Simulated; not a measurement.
# RbFe2As2 (I4/mmm): equation of state, part 4 of 4

How stiff is RbFe2As2 (I4/mmm)? Energies and pressures are computed at volumes on both sides of the relaxed cell and fitted.

DFT PBE, scalar-relativistic, plane waves, PAW. Spin polarisation is switched off on purpose; where the compound carries moments, volume, stiffness and gap are then not the real material's.

## 5. At 1.040 of the relaxed volume

input.yaml

```yaml
crystal:
  lattice:
    - [-1.9163346048, 1.9163346048, 7.4262477485]
    - [1.9163346048, -1.9163346048, 7.4262477485]
    - [1.9163346048, 1.9163346048, -7.4262477485]
  atoms:
    - { symbol: Rb, position: [0.0, 0.0, 0.0] }
    - { symbol: Fe, position: [0.75, 0.25, 0.5] }
    - { symbol: Fe, position: [0.25, 0.75, 0.5] }
    - { symbol: As, position: [0.3406856691, 0.3406856691, 0.0] }
    - { symbol: As, position: [0.6593143309, 0.6593143309, 0.0] }
basis:
  ecutwfc: 420
  ecutrho_ratio: 4
kpoints:
  mp_grid: { grid: [14, 14, 14] }
hamiltonian:
  xc: pbe
scf:
  occupations: { method: gaussian, width: 0.05 }
output:
  forces: true
  stress: true
  eigenvalues: true
relax:
  f_tol: 0.01
  max_steps: 40
  cell: { stress_tol: 0.1, fix: [volume] }
```

Launch:

```console
dft run input.yaml --threads 1 --pin off --max-ram 2560MiB --backend cpu --events-out ev --progress --plain --runs-dir out
```

Output:

```text
Warning: RAYON_NUM_THREADS=1 ignored (pool sized by the plan → 1); use --threads N
basis.fft_grid_basis auto: the FFT boxes are laid along the combinations [[1, 0, 1], [0, 1, 1], [0, 0, 1]] of the cell's own vectors, 3.833, 3.833 and 7.905 Å long. The dense box has 27×27×54 points. Along the cell's own vectors, as sized, it would have 54×54×54, 4.00 times as many. Of the 16 symmetry operations that the crystal satisfies within crystal.symmetry.tolerance (time reversal apart; of a slab, those that keep its plane) the dense box along the cell's own vectors carries 16, and the one as laid loses 12 of those. basis.fft_grid_basis: typed keeps the cell's own vectors: state it where this run's energies or levels are differenced outside the engine with another run's, or held beside a run that keeps those vectors.
Engine: dft, aarch64-unknown-linux-gnu
Pseudopotentials: kind: paw
Pseudopotential: Rb, paw, valence charge 9, recommended cutoff 420 eV (normal), Rb.paw
Pseudopotential: Fe, paw, valence charge 16, recommended cutoff 420 eV (normal), Fe.paw
Pseudopotential: As, paw, valence charge 15, recommended cutoff 420 eV (normal), As.paw
Functional definition: PBE
  parameter kappa = 0.804
  parameter beta = 0.06672455060314922
  exchange = pbe_x(kappa = kappa, mu = beta*pi^2/3)
  correlation = pbe_c(beta = beta)
Crystal: 5 atoms, lattice volume = 109.087 Å³
Basis set: ecut = 420 eV, 2125 PW (Γ), FFT grids on a1+a3, a2+a3, a3, exchange–correlation on 54×54×108 points (8 copies of the dense FFT grid, shifted against one another)
Bands: 43, of which v1, the nominal top of the filled ones, is band 36 counted from 1 (35 counted from 0)
Symmetry: 16 space group operations
Space group: I4/mmm (ITA 139), of the structure as read, at distance tolerance 4.8e-5 Å
k-points: 244 of 2744
Non-local potential: Rb, projectors of the file, l = 0: 3, l = 1: 2, l = 2: 2
Non-local potential: Fe, projectors of the file, l = 0: 3, l = 1: 2, l = 2: 3, l = 3: 1
Non-local potential: As, projectors of the file, l = 0: 2, l = 1: 2, l = 2: 3, l = 3: 1
PAW form: soft (Blöchl's): semilocal exchange-correlation on the pseudo side does not see the compensation charge
PAW one-centre angular grid: Rb, 110 points (default); XC on 64 Gauss nodes
PAW one-centre angular grid: Fe, 590 points (default); XC on 64 Gauss nodes
PAW one-centre angular grid: As, 590 points (default); XC on 64 Gauss nodes
Initial density: superposition of atomic densities (neutral atoms: chi_scale 0, normalization atom), corrected by the library's trained network
Initial wavefunctions: pseudopotential atomic-orbital guess
Functional: x = pbe(κ = 0.804, μ = 0.2195149727645171), c = pbe(β = 0.06672455060314922)
SCF iter   1: F=—  HF=-21941.871061 eV  |F-HF|=—  |Δ(HF+E_count)|=         —  Δρ=9.04e-3  dr2=1.02e-1  ethr=1.77e-3  ⟨swp⟩=6.6  Hψ=39876  notcnv=0  defer=1
preconditioner: auto → LDOS  [metal: Δε(μ)=0.005 eV  Ē_g=7.567 eV  σ=0.050 eV  W_gap=0.06  n_scr=34 (ndim 8)  ℏωp=20.4 eV  f_vac=0.071  D(μ)=5.95/eV (n_scr^D=50)  β→1.0]
SCF iter   2: F=—  HF=-21941.880587 eV  |F-HF|=—  |Δ(HF+E_count)|=   9.53e-3  Δρ=1.32e-2  dr2=1.86e-1  ethr=1.44e-4  ⟨swp⟩=2.6  Hψ=15965  notcnv=0  defer=670
SCF iter   3: F=—  HF=-21941.864019 eV  |F-HF|=—  |Δ(HF+E_count)|=   1.66e-2  Δρ=2.38e-3  dr2=5.49e-3  ethr=1.44e-4  ⟨swp⟩=2.0  Hψ=12970  notcnv=0  defer=670
SCF iter   4: F=—  HF=-21941.863543 eV  |F-HF|=—  |Δ(HF+E_count)|=   4.76e-4  Δρ=7.13e-4  dr2=2.35e-4  ethr=7.74e-6  ⟨swp⟩=2.0  Hψ=13532  notcnv=0  defer=670
SCF iter   5: F=—  HF=-21941.863471 eV  |F-HF|=—  |Δ(HF+E_count)|=   7.20e-5  Δρ=9.96e-5  dr2=7.29e-6  ethr=3.31e-7  ⟨swp⟩=2.0  Hψ=12591  notcnv=0  defer=670
SCF iter   6: F=—  HF=-21941.863473 eV  |F-HF|=—  |Δ(HF+E_count)|=   2.17e-6  Δρ=3.09e-5  dr2=1.14e-6  ethr=1.03e-8  ⟨swp⟩=2.0  Hψ=12468  notcnv=0  defer=670
SCF iter   7: F=-21941.863474 eV  HF=-21941.863474 eV  |F-HF|=1.76e-8  |Δ(HF+E_count)|=   1.32e-7  Δρ=6.05e-6  dr2=4.21e-8  ethr=1.41e-10  ⟨swp⟩=8.9  Hψ=48759  notcnv=0
SCF 1 converged in 7 iterations: F = -21941.863474 eV  dr2 = 4.21e-8
relax step   1: F+E_penalty+E_count = -21941.86347350 eV  Δ(F+E_penalty+E_count) = +0.000e0 eV  max|allowed force component| = 2.384e-1 eV/Å  Δτ_max = 0.0000 Å  P = -2.251 GPa  Ω = 109.087 Å³  fix = [volume]  reactions: volume -2.251 GPa  (7 SCF iters, dr2 threshold 1.00e-7 eV, accepted)
Basis set: ecut = 420 eV, 2141 PW (Γ), FFT grids on a1+a3, a2+a3, a3, exchange–correlation on 54×54×108 points (8 copies of the dense FFT grid, shifted against one another)
Initial density: handed on by an earlier stage of this run
Initial wavefunctions: those handed on with the density
iter 1 solved again at ethr=9.49e-7 eV; its pass at ethr=3.10e-3 eV (dr2=6.74e-4 eV) is discarded
SCF iter   1: F=—  HF=-21941.867965 eV  |F-HF|=—  |Δ(HF+E_count)|=         —  Δρ=9.73e-4  dr2=6.37e-4  ethr=9.49e-7  ⟨swp⟩=2.2  Hψ=45608  notcnv=0
preconditioner: auto → LDOS  [metal: Δε(μ)=0.001 eV  Ē_g=7.588 eV  σ=0.050 eV  W_gap=0.02  n_scr=34 (ndim 8)  ℏωp=20.4 eV  f_vac=0.068  D(μ)=5.89/eV (n_scr^D=50)  β→1.0]
SCF iter   2: F=—  HF=-21941.867971 eV  |F-HF|=—  |Δ(HF+E_count)|=   5.33e-6  Δρ=8.54e-4  dr2=6.27e-4  ethr=8.97e-7  ⟨swp⟩=2.0  Hψ=17189  notcnv=0
SCF iter   3: F=—  HF=-21941.867886 eV  |F-HF|=—  |Δ(HF+E_count)|=   8.47e-5  Δρ=4.19e-4  dr2=1.49e-4  ethr=8.84e-7  ⟨swp⟩=2.0  Hψ=13824  notcnv=0
SCF iter   4: F=—  HF=-21941.867869 eV  |F-HF|=—  |Δ(HF+E_count)|=   1.70e-5  Δρ=1.18e-4  dr2=1.14e-5  ethr=2.10e-7  ⟨swp⟩=2.0  Hψ=11348  notcnv=0
SCF iter   5: F=—  HF=-21941.867867 eV  |F-HF|=—  |Δ(HF+E_count)|=   1.81e-6  Δρ=2.36e-5  dr2=5.78e-7  ethr=1.60e-8  ⟨swp⟩=2.0  Hψ=13104  notcnv=0
SCF iter   6: F=-21941.867867 eV  HF=-21941.867867 eV  |F-HF|=2.71e-8  |Δ(HF+E_count)|=  2.15e-10  Δρ=6.60e-6  dr2=3.60e-8  ethr=7.04e-10  ⟨swp⟩=4.5  Hψ=33628  notcnv=0
SCF 2 converged in 6 iterations: F = -21941.867867 eV  dr2 = 3.60e-8
relax step   2: F+E_penalty+E_count = -21941.86786729 eV  Δ(F+E_penalty+E_count) = -4.394e-3 eV  max|allowed force component| = 9.376e-2 eV/Å  Δτ_max = 0.0130 Å  P = -1.771 GPa  Ω = 109.087 Å³  energy of the carried Pulay correction = -2.840e-18 eV  fix = [volume]  reactions: volume -1.771 GPa  (6 SCF iters, dr2 threshold 5.00e-7 eV, accepted)
iter 1 solved again at ethr=8.05e-7 eV; its pass at ethr=3.10e-3 eV (dr2=5.72e-4 eV) is discarded
SCF iter   1: F=—  HF=-21941.868722 eV  |F-HF|=—  |Δ(HF+E_count)|=         —  Δρ=7.96e-4  dr2=5.66e-4  ethr=8.05e-7  ⟨swp⟩=2.0  Hψ=38844  notcnv=0
preconditioner: auto → LDOS  [metal: Δε(μ)=0.001 eV  Ē_g=7.601 eV  σ=0.050 eV  W_gap=0.01  n_scr=34 (ndim 8)  ℏωp=20.4 eV  f_vac=0.070  D(μ)=5.69/eV (n_scr^D=50)  β→1.0]
SCF iter   2: F=—  HF=-21941.868723 eV  |F-HF|=—  |Δ(HF+E_count)|=   1.23e-6  Δρ=7.20e-4  dr2=4.69e-4  ethr=7.96e-7  ⟨swp⟩=2.0  Hψ=13540  notcnv=0
SCF iter   3: F=—  HF=-21941.868678 eV  |F-HF|=—  |Δ(HF+E_count)|=   4.54e-5  Δρ=3.08e-4  dr2=8.18e-5  ethr=6.60e-7  ⟨swp⟩=2.0  Hψ=13206  notcnv=0
SCF iter   4: F=—  HF=-21941.868668 eV  |F-HF|=—  |Δ(HF+E_count)|=   9.42e-6  Δρ=6.54e-5  dr2=3.66e-6  ethr=1.15e-7  ⟨swp⟩=2.0  Hψ=12047  notcnv=0
SCF iter   5: F=-21941.868668 eV  HF=-21941.868668 eV  |F-HF|=2.77e-7  |Δ(HF+E_count)|=   3.38e-7  Δρ=1.61e-5  dr2=2.99e-7  ethr=7.04e-10  ⟨swp⟩=3.1  Hψ=40355  notcnv=0
SCF 3 converged in 5 iterations: F = -21941.868668 eV  dr2 = 2.99e-7
relax step   3: F+E_penalty+E_count = -21941.86866763 eV  Δ(F+E_penalty+E_count) = -8.003e-4 eV  max|allowed force component| = 5.017e-3 eV/Å  Δτ_max = 0.0082 Å  P = -1.476 GPa  Ω = 109.087 Å³  energy of the carried Pulay correction = +5.679e-18 eV  fix = [volume]  reactions: volume -1.476 GPa  (5 SCF iters, dr2 threshold 5.00e-7 eV, accepted)
[... 10 lines left out ...]
relax step   4: F+E_penalty+E_count = -21941.86874699 eV  Δ(F+E_penalty+E_count) = -7.937e-5 eV  max|allowed force component| = 6.236e-4 eV/Å  Δτ_max = 0.0007 Å  P = -1.465 GPa  Ω = 109.087 Å³  energy of the carried Pulay correction = +5.679e-18 eV  fix = [volume]  reactions: volume -1.465 GPa  (7 SCF iters, accepted)
[... 11 lines left out ...]
relax step   5: F+E_penalty+E_count = -21941.86883474 eV  Δ(F+E_penalty+E_count) = -8.775e-5 eV  max|allowed force component| = 5.348e-4 eV/Å  Δτ_max = 0.0009 Å  P = -1.468 GPa  Ω = 109.087 Å³  energy of the carried Pulay correction = +5.679e-18 eV  fix = [volume]  reactions: volume -1.468 GPa  (7 SCF iters, accepted)
Initial wavefunctions: pseudopotential atomic-orbital guess (no wavefunctions were taken with the density)
iter 1 solved again at ethr=3.50e-7 eV; its pass at ethr=3.10e-3 eV (dr2=2.48e-4 eV) is discarded
SCF iter   1: F=—  HF=-21941.868035 eV  |F-HF|=—  |Δ(HF+E_count)|=         —  Δρ=2.07e-4  dr2=1.15e-6  ethr=3.50e-7  ⟨swp⟩=3.0  Hψ=65581  notcnv=0
preconditioner: auto → LDOS  [metal: Δε(μ)=0.001 eV  Ē_g=7.602 eV  σ=0.050 eV  W_gap=0.01  n_scr=32 (ndim 8)  ℏωp=20.4 eV  f_vac=0.069  D(μ)=5.52/eV (n_scr^D=50)  β→1.0]
SCF iter   2: F=—  HF=-21941.868836 eV  |F-HF|=—  |Δ(HF+E_count)|=   8.00e-4  Δρ=1.35e-5  dr2=4.30e-7  ethr=1.61e-9  ⟨swp⟩=2.3  Hψ=19139  notcnv=0
SCF iter   3: F=—  HF=-21941.868836 eV  |F-HF|=—  |Δ(HF+E_count)|=   5.05e-8  Δρ=6.76e-6  dr2=5.65e-8  ethr=6.06e-10  ⟨swp⟩=2.0  Hψ=12494  notcnv=0
SCF iter   4: F=—  HF=-21941.868836 eV  |F-HF|=—  |Δ(HF+E_count)|=   2.81e-8  Δρ=1.92e-6  dr2=2.66e-9  ethr=7.96e-11  ⟨swp⟩=2.0  Hψ=11977  notcnv=0
SCF iter   5: F=—  HF=-21941.868836 eV  |F-HF|=—  |Δ(HF+E_count)|=  3.09e-10  Δρ=7.81e-7  dr2=5.20e-10  ethr=3.75e-12  ⟨swp⟩=2.0  Hψ=18661  notcnv=0
SCF iter   6: F=-21941.868836 eV  HF=-21941.868836 eV  |F-HF|=1.53e-10  |Δ(HF+E_count)|=  5.09e-11  Δρ=4.13e-7  dr2=1.53e-10  ethr=1.00e-12  ⟨swp⟩=4.2  Hψ=33941  notcnv=0
SCF 6 converged in 6 iterations: F = -21941.868836 eV  dr2 = 1.53e-10
relax step   6: F+E_penalty+E_count = -21941.86883582 eV  Δ(F+E_penalty+E_count) = -1.076e-6 eV  max|allowed force component| = 5.293e-4 eV/Å  Δτ_max = 0.0000 Å  P = -1.468 GPa  Ω = 109.087 Å³  fix = [volume]  reactions: volume -1.468 GPa  stress off target by 1.59e-3 GPa on what of the cell is left free  SCF on the basis re-selected at this cell (its energy is not comparable with the rows above)  (6 SCF iters)
basis re-selected at this cell: Δ(F+E_penalty+E_count) = -1.076e-6 eV, ΔP = +0.000 GPa vs the last step (what re-selecting the basis moved, of the pressure what is left beyond the Pulay correction that the steps carried, after the strain that the cell walked since its last selection, with what the two solves' SCF thresholds leave and, on support functions, any second-order correction that the steps lacked; it is no measure of the basis error at this ecutwfc). This SCF's stress stands 1.59e-3 GPa from its target on what of the cell is left free (relax.cell.stress_tol is 1.00e-1 GPa) and its largest allowed force component is 5.29e-4 eV/Å (relax.f_tol is 1.00e-2 eV/Å): within both
SCF converged after 6 iterations
Free energy (F): -21941.868836 eV
Harris-Foulkes:  -21941.868836 eV  (|F-HF|=1.53e-10)
Internal energy: -21941.861930 eV  (E = F + TS)
E sigma→0 (E₀):  -21941.865383 eV
Entropy (-TS):   -0.006906 eV (-1.381 meV/atom)
Fermi energy:    9.649895 eV
--- Per-component energies (eV) ---
  E_band       = -1202.925782
  E_kinetic    = 1109.036712
  E_local      = -14220.115427  (includes V_loc(G=0)·N_el)
  E_nonlocal   = -732.321021
  E_hartree    = 6707.144568
  E_xc         = -526.409340
  E_vxc        = -601.286507  (∫ρ·V_xc dr)
  E_paw        = -9021.571017  (= ΣΔE_a)
  E_vpaw       = -172.529092  (= ΣTr[D̂ρ^β])
  E_aug_tail   = 0.001734  (compensation charges beyond the density's cutoff)
  E_ewald      = -5257.628139
  E_smearing   = -0.006906  (= −TS)
  E_closure    = -0.000000  (closes the sum)
  Σ components = -21941.868836   (vs F -21941.868836, Δ=0.00e0)
--- Forces (eV/Å), atoms counted from 1 ---
  atom   1  Rb     0.00000000     0.00000000    -0.00000000
  atom   2  Fe    -0.00000000    -0.00000000     0.00000000
  atom   3  Fe     0.00000000     0.00000000    -0.00000000
  atom   4  As     0.00000000     0.00000000     0.00052930
  atom   5  As    -0.00000000     0.00000000    -0.00052930
  max |Σ_I F_I| component: 1.41e-18 eV/Å
--- Stress (GPa, compression-positive) ---
       -1.467136       0.000000       0.000000
        0.000000      -1.467136       0.000000
        0.000000      -0.000000      -1.469525
  P = ⅓ Tr σ = -1.4679 GPa (-14.679 kbar)
--- Band table (eV; the first three rows and the last of 244) ---
  k-point 0: bands = ["-76.7267", "-76.7058", "-42.9511", "-42.9511", "-42.8499", "-42.8499", "-42.6597", "-42.6364", "-25.3670", "-25.3640", "-25.3512", "-25.3509", "-25.3509", "-25.3507", "-25.3507", "-25.3499", "-25.3335", "-25.3334", "-17.9058", "-2.2781", "-2.2509", "-1.7945", "-1.7945", "-0.5919", "5.2606", "6.0378", "6.7522", "6.7522", "7.4705", "7.7751", "7.7751", "9.2889", "9.3360", "9.8610", "10.2304", "10.2304", "10.5789", "11.8217", "12.5771", "13.0642", "13.0642", "13.1522", "14.1563"]
  k-point 1: bands = ["-76.7262", "-76.7064", "-42.9518", "-42.9457", "-42.8556", "-42.8494", "-42.6591", "-42.6370", "-25.3668", "-25.3639", "-25.3512", "-25.3510", "-25.3509", "-25.3509", "-25.3507", "-25.3500", "-25.3334", "-25.3333", "-17.9013", "-2.2463", "-2.2229", "-1.8214", "-1.7889", "-0.6023", "5.3537", "6.0780", "6.6258", "6.7793", "7.5315", "7.5678", "7.7467", "9.3217", "9.3287", "9.8037", "10.0192", "10.0369", "10.7299", "11.8537", "12.1967", "12.4795", "13.4387", "13.7309", "14.4230"]
  k-point 2: bands = ["-76.7247", "-76.7078", "-42.9536", "-42.9303", "-42.8716", "-42.8480", "-42.6574", "-42.6385", "-25.3662", "-25.3637", "-25.3515", "-25.3515", "-25.3511", "-25.3509", "-25.3507", "-25.3501", "-25.3332", "-25.3332", "-17.8889", "-2.1997", "-2.1462", "-1.8959", "-1.7196", "-0.6275", "5.5817", "6.1978", "6.3533", "6.8550", "7.0449", "7.6728", "7.6751", "9.2906", "9.3727", "9.6279", "9.6550", "9.7272", "10.8726", "11.8081", "11.8293", "11.8669", "13.8533", "14.3441", "15.0053"]
  k-point 243: bands = ["-76.7267", "-76.7058", "-42.9511", "-42.9511", "-42.8499", "-42.8499", "-42.6597", "-42.6364", "-25.3670", "-25.3639", "-25.3512", "-25.3509", "-25.3509", "-25.3507", "-25.3507", "-25.3499", "-25.3335", "-25.3334", "-17.9058", "-2.6760", "-1.7944", "-1.7944", "-1.5198", "-0.9677", "5.6429", "5.7598", "6.7292", "6.7292", "7.4705", "7.8063", "7.8063", "9.3140", "9.8612", "9.8982", "9.9121", "10.2682", "10.2682", "10.5789", "12.9004", "12.9004", "13.3347", "14.0363", "14.7663"]
--- Relaxed structure (5 steps of the walk, 5 accepted, 1 SCFs on fresh bases) ---
  F+E_penalty+E_count = -21941.86883582 eV   max|allowed force component| = 5.293e-4 eV/Å   (the final SCF, on the basis selected at the relaxed cell)
  cell:  # Å, volume = 109.0868 Å³
    - [-1.9177812397971132, 1.9177812397971132, 7.415048329326213]
    - [1.9177812397971132, -1.9177812397971132, 7.415048329326213]
    - [1.9177812397971132, 1.9177812397971132, -7.415048329326213]
  atoms:
    - { symbol: Rb, position: [-4.525874773547578e-20, -4.525874773547577e-20, -9.029360948115806e-37] }
    - { symbol: Fe, position: [0.75, 0.2500000000000001, 0.49999999999999994] }
    - { symbol: Fe, position: [0.2500000000000001, 0.75, 0.49999999999999994] }
    - { symbol: As, position: [0.3391543046339321, 0.3391543046339321, -5.699432870662946e-35] }
    - { symbol: As, position: [0.6608456953660682, 0.6608456953660682, -4.718856564097343e-35] }
```

It took 6.7 min on 1 thread of Arm Neoverse V1, shared host; peak memory 0.98 GiB.

Relaxation path:

```
step  energy from step 1 (meV/atom)  largest force component (eV/Å)  pressure (GPa)  volume (Å³/atom)
   1                            0.0                           0.238           -2.25            21.817
   2                           -0.9                           0.094           -1.77            21.817
   3                           -1.0                           0.005           -1.48            21.817
   4                           -1.1                           0.001           -1.46            21.817
   5                           -1.1                           0.001           -1.47            21.817
   6                           -1.1                           0.001           -1.47            21.817
```

Step 1 is the start. Step 6 repeats the geometry before it on a plane-wave basis chosen anew for the final cell, which leaves the energy as it was. The run keeps the 16 symmetry operations that it found, so it can't reach a distortion that breaks them.

This gives: volume 21.817 Å³/atom, pressure -1.47 GPa, metallic.

## 6. Energy and pressure against volume

Energies have the smearing extrapolated to zero and count from the lowest point.

| volume (Å³/atom) | energy (meV/atom) | pressure (GPa) | gap (eV) |
| --- | --- | --- | --- |
| 20.139 | 4.79 | 1.92 | metal |
| 20.559 | 1.15 | 0.91 | metal |
| 20.978 | 0.00 | 0.00 | metal |
| 21.398 | 1.05 | -0.79 | metal |
| 21.817 | 3.95 | -1.47 | metal |

volume (Å³/atom), energy (meV/atom) and a bar:
```
    20.14        4.8 ##############################
    20.56        1.1 #######
    20.98        0.0 
    21.40        1.1 #######
    21.82        3.9 #########################
```

## 7. Outcome

The summary covers parts 1 to 4.

```
          quantity           value
                V0  20.978 Å³/atom
                B0          41 GPa
scatter of the fit  0.006 meV/atom
```

What this shows: The fitted minimum lies at 20.98 Å³/atom, and the bulk modulus is 41 GPa. One per cent of compression takes about 0.41 GPa. These are values at 0 K without zero-point motion. Spin polarisation wasn't allowed in this run.
